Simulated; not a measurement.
**LaC2: what a guessed cell relaxes into**

Where does this trial cell of LaC2 go when cell and atoms are let free?

Program: an electronic-structure code. Level of theory: DFT PBE, scalar-relativistic, plane waves, PAW. These are calculated values, not measurements.

## (1) The system as given

It takes space group P-3m1 (No. 164, trigonal). The conventional cell has a = 3.282 Å, b = 3.282 Å, c = 5.573 Å, α = 90.00°, β = 90.00°, γ = 120.00°. Around La (site symmetry -3m) lie 6 C at 2.37 Å. Around C (site symmetry 3m) lie 3 La at 2.37 Å.

Coordinates:

```xyz
3
Lattice="3.2823 0.0000 0.0000 -1.6411 2.8425 0.0000 0.0000 0.0000 5.5732" Properties=species:S:1:pos:R:3 pbc="T T T"
La    0.0000    0.0000    0.0000
C     0.0000    1.8950    1.4223
C     1.6411    0.9475    4.1509
```

A structure generator made this guess: species swapped into a database cell of TiSe2 (P-3m1, No. 164), with La on the Ti sites and C on the Se sites. Lengths come from tabulated atomic sizes and are only a guess.

## (2) A first look at the guess

input.yaml

```yaml
crystal:
  lattice:
    - [3.28225566, 0.0, 0.0]
    - [-1.64112783, 2.84251679, 0.0]
    - [0.0, 0.0, 5.57315143]
  atoms:
    - { symbol: La, position: [0.0, 0.0, 0.0] }
    - { symbol: C, position: [0.33333333, 0.66666667, 0.2552] }
    - { symbol: C, position: [0.66666667, 0.33333333, 0.7448] }
basis:
  ecutwfc: 420
kpoints:
  mp_grid: { grid: [6, 6, 4] }
hamiltonian:
  xc: pbe
scf:
  occupations: { method: gaussian, width: 0.1 }
  lower_state_search: "off"
output:
  forces: true
  stress: true
  eigenvalues: true
```

Started as:

```bash
$ dft run input.yaml --threads 1 --pin off --max-ram 2560MiB --backend cpu --events-out ev --progress --plain --runs-dir out
```

Further runs follow: coarse relaxation; full relaxation.

Q: Predict the outcome of this session. Wanted: conventional cell; volume; energy over the elements; gap on the mesh.

As calculated:

```
                              quantity                                                                       value
symmetry at the end (tolerance 0.05 Å)                                                space group P6/mmm (No. 191)
                     conventional cell  a = 3.042 Å, b = 3.042 Å, c = 4.274 Å, α = 90.00°, β = 90.00°, γ = 120.00°
                                volume                                                               11.42 Å³/atom
              energy over the elements                                                               +0.87 eV/atom
                       gap on the mesh                                                                none (metal)
```

The symmetry goes from space group P-3m1 (No. 164) to space group P6/mmm (No. 191), and the volume per atom shrinks by 34.1 % from the first guess. With a positive formation energy it can't be a ground state. No finished test with a distortion of lower symmetry is shown, so the end may be a saddle point. Spin-orbit coupling is left out for La.

Wall-clock times with 3 atoms in the input, where recorded: PBE single point, 3.3 s; PBE cell relaxation (2 runs), 62 s to 1.8 min each. They ran on one thread of Intel Xeon at 2.5 GHz (Skylake/Cascade Lake). Each time covers all that its run computed. The hosts were shared, and the program was a development build.
